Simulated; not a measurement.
# Ta2Co3Ge: what a guessed cell relaxes into, part 3 of 4

The task: take a trial cell of Ta2Co3Ge to zero force and stress.

DFT PBE, scalar-relativistic, plane waves, PAW. Earlier steps stand in the parts before.

### Step 4. Final relaxation

The end of the coarse run is made exact in the group found at a tolerance of 0.06 Å and reduced to its primitive cell.

input.yaml

```yaml
crystal:
  lattice:
    - [4.5672813975, 0.0, 0.0]
    - [-2.2836406987, 3.9553817164, 0.0]
    - [0.0, 0.0, 4.8745265059]
  atoms:
    - { symbol: Ta, position: [0.3333333333, 0.6666666667, 0.0] }
    - { symbol: Ta, position: [0.6666666667, 0.3333333333, 0.0] }
    - { symbol: Co, position: [0.3333333333, 0.6666666667, 0.5], spin: 0.89 }
    - { symbol: Co, position: [0.6666666667, 0.3333333333, 0.5], spin: 0.89 }
    - { symbol: Co, position: [0.0, 0.0, 0.0] }
    - { symbol: Ge, position: [0.0, 0.0, 0.5] }
basis:
  ecutwfc: 420
kpoints:
  mp_grid: { grid: [12, 12, 8] }
hamiltonian:
  xc: pbe
scf:
  occupations: { method: gaussian, width: 0.1 }
output:
  forces: true
  stress: true
  eigenvalues: true
  populations: true
magnetization:
  spin_polarized: true
relax:
  adjacent_minimum: "off"
  f_tol: 0.01
  max_steps: 80
  cell: { stress_tol: 0.05 }
```

Started as:

```console
$ dft run input.yaml --threads 1 --pin off --max-ram 2560MiB --backend cpu --events-out ev --progress --plain --runs-dir out
```

Log:

```text
Warning: RAYON_NUM_THREADS=1 ignored (pool sized by the plan → 1); use --threads N
Engine: dft, aarch64-unknown-linux-gnu
Pseudopotentials: kind: paw
Pseudopotential: Ta, paw, valence charge 13, recommended cutoff 420 eV (normal), Ta.paw
Pseudopotential: Co, paw, valence charge 17, recommended cutoff 420 eV (normal), Co.paw
Pseudopotential: Ge, paw, valence charge 14, recommended cutoff 420 eV (normal), Ge.paw
Functional definition: PBE
  parameter kappa = 0.804
  parameter beta = 0.06672455060314922
  exchange = pbe_x(kappa = kappa, mu = beta*pi^2/3)
  correlation = pbe_c(beta = beta)
Crystal: 6 atoms, lattice volume = 88.060 Å³
Basis set: ecut = 420 eV, 1739 PW (Γ), exchange–correlation on 64×64×72 points (8 copies of the dense FFT grid, shifted against one another)
Bands: 56, of which v1, the nominal top of the filled ones, is band 46 counted from 1 (45 counted from 0)
Symmetry: 24 space group operations
Space group: P6/mmm (ITA 191), of the structure as read, at distance tolerance 4.4e-5 Å
Magnetic group: BNS 191.233 (UNI 1463), of the structure as read, at distance tolerance 4.4e-5 Å
k-points: 95 of 1152
Non-local potential: Ta, projectors of the file, l = 0: 3, l = 1: 2, l = 2: 2, l = 3: 1
Non-local potential: Co, projectors of the file, l = 0: 3, l = 1: 2, l = 2: 3, l = 3: 1
Non-local potential: Ge, projectors of the file, l = 0: 2, l = 1: 2, l = 2: 3, l = 3: 1
PAW form: soft (Blöchl's): semilocal exchange-correlation on the pseudo side does not see the compensation charge
PAW one-centre angular grid: Ta, 590 points (default); XC on 64 Gauss nodes
PAW one-centre angular grid: Co, 590 points (default); XC on 64 Gauss nodes
PAW one-centre angular grid: Ge, 590 points (default); XC on 64 Gauss nodes
Initial density: superposition of atomic densities (chi_scale 0.1, normalization cell)
Starting moments: Σ|m| = 1.78 μB on 2 of 6 sites
Initial wavefunctions: pseudopotential atomic-orbital guess
Functional: x = pbe(κ = 0.804, μ = 0.2195149727645171), c = pbe(β = 0.06672455060314922)
iter 1 solved again at ethr=2.52e-3 eV; its pass at ethr=3.10e-3 eV (dr2=2.29e0 eV) is discarded
SCF iter   1: F=—  HF=-39531.226220 eV  |F-HF|=—  |Δ(HF+E_count)|=         —  Δρ=3.45e-2 (↑2.35e-2 ↓3.45e-2)  dr2=2.30e0  dr2_m=1.89e-1  M=1.768 μB ∫|m|=2.028 μB  β_m=0.30  ethr=2.52e-3  ⟨swp⟩=1.0  Hψ=45649  notcnv=0
Mixer restart at iter 1: flushing history
preconditioner: auto → Kerker (q_TF=auto, 2.743 Å⁻¹)  [metal: Δε(μ)=0.003 eV  Ē_g=8.725 eV  σ=0.100 eV  W_gap=0.02  n_scr=22 (ndim 8)  ℏωp=28.3 eV  f_vac=0.000  D(μ)=6.71/eV (n_scr^D=70)]
spin=Collinear: Kerker preconditioning applied to the charge; magnetization (m = ρ↑ − ρ↓) channel mixes plain (no charge-response kernel on spin).
SCF iter   2: F=—  HF=-39531.440099 eV  |F-HF|=—  |Δ(HF+E_count)|=   2.14e-1  Δρ=2.09e-2 (↑2.09e-2 ↓2.06e-2)  dr2=1.48e0  dr2_m=8.84e-2  M=1.652 μB ∫|m|=2.036 μB  β_m=0.41  ethr=2.52e-3  ⟨swp⟩=2.0  Hψ=12412  notcnv=0  defer=4
SCF iter   3: F=—  HF=-39533.214841 eV  |F-HF|=—  |Δ(HF+E_count)|=    1.77e0  Δρ=1.70e-2 (↑1.62e-2 ↓1.70e-2)  dr2=1.17e0  dr2_m=2.87e-2  M=1.558 μB ∫|m|=2.032 μB  β_m=0.46  ethr=1.63e-3  ⟨swp⟩=2.0  Hψ=14069  notcnv=0  defer=428
SCF iter   4: F=—  HF=-39534.582312 eV  |F-HF|=—  |Δ(HF+E_count)|=    1.37e0  Δρ=1.31e-2 (↑9.80e-3 ↓1.31e-2)  dr2=6.30e-1  dr2_m=6.84e-3  M=1.420 μB ∫|m|=1.989 μB  β_m=0.67  ethr=1.29e-3  ⟨swp⟩=2.2  Hψ=15691  notcnv=0  defer=631
SCF iter   5: F=—  HF=-39534.840073 eV  |F-HF|=—  |Δ(HF+E_count)|=   2.58e-1  Δρ=1.08e-2 (↑1.08e-2 ↓7.32e-3)  dr2=1.54e-1  dr2_m=3.75e-3  M=1.282 μB ∫|m|=1.924 μB  β_m=0.84  ethr=6.93e-4  ⟨swp⟩=3.0  Hψ=18097  notcnv=0  defer=609
SCF iter   6: F=—  HF=-39534.883752 eV  |F-HF|=—  |Δ(HF+E_count)|=         —  Δρ=8.85e-3 (↑8.85e-3 ↓4.94e-3)  dr2=8.02e-2  dr2_m=7.12e-3  M=1.229 μB ∫|m|=1.896 μB  β_m=0.84  ethr=1.70e-4  ⟨swp⟩=2.0  Hψ=20917  notcnv=0  defer=598
Mixer restart at iter 6: flushing history
SCF iter   7: F=—  HF=-39534.906406 eV  |F-HF|=—  |Δ(HF+E_count)|=   2.27e-2  Δρ=1.18e-2 (↑9.00e-3 ↓1.18e-2)  dr2=2.28e-1  dr2_m=3.14e-3  M=1.188 μB ∫|m|=1.851 μB  β_m=0.56  ethr=8.82e-5  ⟨swp⟩=2.0  Hψ=21417  notcnv=0  defer=600  recentre
SCF iter   8: F=—  HF=-39534.876498 eV  |F-HF|=—  |Δ(HF+E_count)|=   2.99e-2  Δρ=4.14e-3 (↑4.14e-3 ↓2.70e-3)  dr2=1.99e-2  dr2_m=1.53e-3  M=1.220 μB ∫|m|=1.884 μB  β_m=0.65  ethr=8.82e-5  ⟨swp⟩=2.0  Hψ=21522  notcnv=0  defer=591
SCF iter   9: F=—  HF=-39534.875389 eV  |F-HF|=—  |Δ(HF+E_count)|=   1.11e-3  Δρ=9.74e-4 (↑9.74e-4 ↓3.67e-4)  dr2=8.55e-4  dr2_m=1.32e-4  M=1.213 μB ∫|m|=1.874 μB  β_m=0.58  ethr=2.18e-5  ⟨swp⟩=2.0  Hψ=15050  notcnv=0  defer=591
SCF iter  10: F=—  HF=-39534.875223 eV  |F-HF|=—  |Δ(HF+E_count)|=   1.66e-4  Δρ=5.24e-4 (↑2.57e-4 ↓5.24e-4)  dr2=3.27e-4  dr2_m=1.55e-5  M=1.211 μB ∫|m|=1.871 μB  β_m=0.55  ethr=9.39e-7  ⟨swp⟩=2.0  Hψ=19236  notcnv=0  defer=592
SCF iter  11: F=—  HF=-39534.875232 eV  |F-HF|=—  |Δ(HF+E_count)|=   9.13e-6  Δρ=2.41e-4 (↑6.65e-5 ↓2.41e-4)  dr2=5.97e-5  dr2_m=6.84e-6  M=1.211 μB ∫|m|=1.870 μB  β_m=0.78  ethr=3.59e-7  ⟨swp⟩=2.0  Hψ=12578  notcnv=0  defer=592
SCF iter  12: F=—  HF=-39534.875232 eV  |F-HF|=—  |Δ(HF+E_count)|=   3.45e-7  Δρ=7.34e-5 (↑6.75e-5 ↓7.34e-5)  dr2=1.20e-5  dr2_m=1.54e-7  M=1.211 μB ∫|m|=1.870 μB  β_m=0.78  ethr=6.56e-8  ⟨swp⟩=2.0  Hψ=16638  notcnv=0  defer=592
SCF iter  13: F=—  HF=-39534.875232 eV  |F-HF|=—  |Δ(HF+E_count)|=   2.62e-7  Δρ=5.04e-5 (↑5.04e-5 ↓1.72e-5)  dr2=2.51e-6  dr2_m=2.41e-7  M=1.211 μB ∫|m|=1.870 μB  β_m=0.89  ethr=1.32e-8  ⟨swp⟩=2.0  Hψ=13474  notcnv=0  defer=592
SCF iter  14: F=—  HF=-39534.875232 eV  |F-HF|=—  |Δ(HF+E_count)|=   1.83e-7  Δρ=1.29e-5 (↑6.13e-6 ↓1.29e-5)  dr2=4.39e-8  dr2_m=6.84e-8  M=1.211 μB ∫|m|=1.870 μB  β_m=0.95  ethr=2.76e-9  ⟨swp⟩=2.0  Hψ=19044  notcnv=0  defer=592
SCF iter  15: F=—  HF=-39534.875232 eV  |F-HF|=—  |Δ(HF+E_count)|=   1.83e-9  Δρ=4.90e-6 (↑4.90e-6 ↓1.85e-6)  dr2=1.91e-8  dr2_m=2.43e-9  M=1.211 μB ∫|m|=1.870 μB  β_m=0.97  ethr=4.83e-11  ⟨swp⟩=2.0  Hψ=19110  notcnv=0  defer=592
SCF iter  16: F=-39534.875232 eV  HF=-39534.875232 eV  |F-HF|=5.94e-8  |Δ(HF+E_count)|=   3.17e-9  Δρ=5.09e-6 (↑3.12e-6 ↓5.09e-6)  dr2=6.01e-8  dr2_m=1.03e-9  M=1.211 μB ∫|m|=1.871 μB  ethr=2.09e-11  ⟨swp⟩=7.1  Hψ=37696  notcnv=0
SCF 1 converged in 16 iterations: F = -39534.875232 eV  dr2 = 6.01e-8
relax step   1: F+E_penalty+E_count = -39534.87523223 eV  Δ(F+E_penalty+E_count) = +0.000e0 eV  max|allowed force component| = 4.086e-17 eV/Å  Δτ_max = 0.0000 Å  P = -0.104 GPa  Ω = 88.060 Å³  (16 SCF iters, dr2 threshold 1.00e-7 eV, accepted)
[... 18 lines left out ...]
relax step   2: F+E_penalty+E_count = -39534.87539037 eV  Δ(F+E_penalty+E_count) = -1.581e-4 eV  max|allowed force component| = 1.573e-16 eV/Å  Δτ_max = 0.0000 Å  P = -0.027 GPa  Ω = 88.017 Å³  energy of the carried Pulay correction = +2.466e-5 eV  (10 SCF iters, dr2 threshold 4.35e-7 eV, accepted)
[... 15 lines left out ...]
relax step   3: F+E_penalty+E_count = -39534.87542719 eV  Δ(F+E_penalty+E_count) = -3.683e-5 eV  max|allowed force component| = 1.750e-16 eV/Å  Δτ_max = 0.0000 Å  P = -0.022 GPa  Ω = 88.012 Å³  energy of the carried Pulay correction = +2.768e-5 eV  (10 SCF iters, dr2 threshold 7.76e-8 eV, accepted)
[... 13 lines left out ...]
relax step   4: F+E_penalty+E_count = -39534.87540532 eV  Δ(F+E_penalty+E_count) = +2.187e-5 eV  max|allowed force component| = 1.542e-16 eV/Å  Δτ_max = 0.0000 Å  P = -0.022 GPa  Ω = 88.012 Å³  stress off target by 2.79e-2 GPa  SCF on the basis re-selected at this cell (its energy is not comparable with the rows above)  (7 SCF iters)
basis re-selected at this cell: Δ(F+E_penalty+E_count) = +2.187e-5 eV, ΔP = -0.000 GPa vs the last step (what re-selecting the basis moved, of the pressure what is left beyond the Pulay correction that the steps carried, after the strain that the cell walked since its last selection, with what the two solves' SCF thresholds leave and, on support functions, any second-order correction that the steps lacked; it is no measure of the basis error at this ecutwfc). This SCF's stress stands 2.79e-2 GPa from its target on what of the cell is left free (relax.cell.stress_tol is 5.00e-2 GPa) and its largest allowed force component is 1.54e-16 eV/Å (relax.f_tol is 1.00e-2 eV/Å): within both
SCF converged after 7 iterations
Magnetization: 1.2084 μB (46.1042 up, 44.8958 down)
Absolute magnetization: 1.8593 μB (∫|ρ↑−ρ↓|, with the PAW one-centre terms)
Spin contamination: 0.1331 ħ² per cell (⟨S²⟩ above its minimum at these occupations)
Per-site moments (μB) at R_I (Å): [(-0.027817224030212688, 1.0039879086024583), (-0.02781722403021294, 1.0039879086024583), (0.7337096632925818, 1.0039879086024583), (0.733709663292582, 1.0039879086024583), (-0.15890737278996678, 1.0039879086024583), (0.00536789984079331, 1.0039879086024583)]
Free energy (F): -39534.875405 eV
Harris-Foulkes:  -39534.875405 eV  (|F-HF|=2.91e-11)
Internal energy: -39534.850766 eV  (E = F + TS)
E sigma→0 (E₀):  -39534.863085 eV
Entropy (-TS):   -0.024640 eV (-4.107 meV/atom)
Fermi energy:    17.080570 eV
--- Per-component energies (eV) ---
  E_band       = -1093.558916
  E_kinetic    = 2212.605114
  E_local      = -13006.271933  (includes V_loc(G=0)·N_el)
  E_nonlocal   = 1825.966439
  E_hartree    = 5493.630700
  E_xc         = -988.105007
  E_vxc        = -1086.614085  (∫ρ·V_xc dr)
  E_paw        = -23370.613057  (= ΣΔE_a)
  E_vpaw       = -2026.506180  (= ΣTr[D̂ρ^β])
  E_aug_tail   = 0.000778  (compensation charges beyond the density's cutoff)
  E_ewald      = -11702.063799
  E_smearing   = -0.024640  (= −TS)
  E_closure    = -0.000000  (closes the sum)
  Σ components = -39534.875405   (vs F -39534.875405, Δ=0.00e0)
--- Forces (eV/Å), atoms counted from 1 ---
  atom   1  Ta     0.00000000     0.00000000     0.00000000
  atom   2  Ta    -0.00000000    -0.00000000     0.00000000
  atom   3  Co    -0.00000000    -0.00000000     0.00000000
  atom   4  Co     0.00000000     0.00000000     0.00000000
  atom   5  Co    -0.00000000    -0.00000000     0.00000000
  atom   6  Ge     0.00000000     0.00000000     0.00000000
  max |Σ_I F_I| component: 7.40e-17 eV/Å
--- Stress (GPa, compression-positive) ---
       -0.027868      -0.000000       0.000000
       -0.000000      -0.027868       0.000000
        0.000000       0.000000      -0.009753
  P = ⅓ Tr σ = -0.0218 GPa (-0.218 kbar)
--- Band table (eV; the first three rows and the last of 190) ---
  k-point 0 ↑: bands = ["-78.0577", "-78.0450", "-77.3596", "-50.6923", "-50.4922", "-41.4193", "-41.4193", "-41.3574", "-41.3574", "-41.3179", "-41.3047", "-40.7576", "-40.7576", "-40.5091", "-17.7115", "-17.7115", "-17.4051", "-17.1189", "-16.6543", "-16.6543", "-7.5515", "-7.5282", "-7.5282", "-7.5144", "-7.5144", "6.5260", "11.8463", "13.2306", "13.3548", "13.3548", "13.7494", "13.7494", "13.9270", "14.3762", "14.7941", "14.7941", "14.9777", "14.9777", "15.6659", "15.6659", "15.7423", "16.2300", "16.2300", "16.3053", "16.3053", "17.5305", "17.5305", "18.0971", "18.0971", "18.1300", "19.7675", "20.0041", "20.0041", "20.6337", "20.6337", "20.6468"]
[... 3 lines left out ...]
--- Relaxed structure (3 steps of the walk, 3 accepted, 1 SCFs on fresh bases) ---
  F+E_penalty+E_count = -39534.87540532 eV   max|allowed force component| = 1.542e-16 eV/Å   (the final SCF, on the basis selected at the relaxed cell)
  cell:  # Å, volume = 88.0122 Å³
    - [4.569187144727545, -2.8879436852595077e-11, 0.0]
    - [-2.2845935723387623, 3.957032141993778, 0.0]
    - [0.0, 0.0, 4.867820162921011]
  atoms:
    - { symbol: Ta, position: [0.3333333333333333, 0.6666666666666666, 0.0] }
    - { symbol: Ta, position: [0.6666666666666667, 0.33333333333333337, 0.0] }
    - { symbol: Co, position: [0.3333333333333333, 0.6666666666666666, 0.49999999999999994] }
    - { symbol: Co, position: [0.6666666666666667, 0.33333333333333337, 0.49999999999999994] }
    - { symbol: Co, position: [1.1660009648535984e-35, 3.8547342547741186e-35, 0.0] }
    - { symbol: Ge, position: [9.883495828149254e-36, -1.420165251748537e-35, 0.49999999999999994] }
--- Löwdin populations: 6 sites ---
  site symbol       q [e]    m [muB]
     0     Ta     12.9989    -0.0504
     1     Ta     12.9989    -0.0504
     2     Co     16.6311     0.7285
     3     Co     16.6311     0.7285
     4     Co     16.6594    -0.1582
     5     Ge     14.4549     0.0277
  spilling = 0.006874 (of n_electrons = 91.000000)
```

Wall time 6 min (1 thread of Arm Neoverse V1, shared host); peak memory 0.95 GiB.

The steps of the relaxation:

| step | energy from step 1 (eV/cell) | largest force component (eV/Å) | pressure (GPa) | volume (Å³) |
| --- | --- | --- | --- | --- |
| 1 | 0.0000 | 0.0000 | -0.10 | 88.06 |
| 2 | -0.0002 | 0.0000 | -0.03 | 88.02 |
| 3 | -0.0002 | 0.0000 | -0.02 | 88.01 |
| 4 | -0.0002 | 0.0000 | -0.02 | 88.01 |

Step 1 is the start. Step 4 repeats the geometry before it on a plane-wave basis chosen anew for that cell, so its energy need not be comparable with the rows above.

|  | before | after | change |
| --- | --- | --- | --- |
| a (Å) | 4.567 | 4.569 | 0.0 % |
| b (Å) | 4.567 | 4.569 | 0.0 % |
| c (Å) | 4.875 | 4.868 | -0.1 % |
| volume (Å³/atom) | 14.68 | 14.67 | -0.1 % |
| shortest distance (Å) | 2.437 | 2.434 | -0.1 % |
| space group (0.01 Å) | P6/mmm | P6/mmm | same |

The run keeps the 24 symmetry operations of the start, so it could not have lowered the symmetry.

By site:

| atom | moment in the atom's sphere (μB) | Löwdin electrons |
| --- | --- | --- |
| Ta1 | -0.03 | 13.00 |
| Ta2 | -0.03 | 13.00 |
| Co3 | 0.73 | 16.63 |
| Co4 | 0.73 | 16.63 |
| Co5 | -0.16 | 16.66 |
| Ge6 | 0.01 | 14.45 |

The Löwdin counts miss 0.63 of the 91 electrons, which the atomic orbitals do not span, so they are no charges.

[end of part 3 of 4]
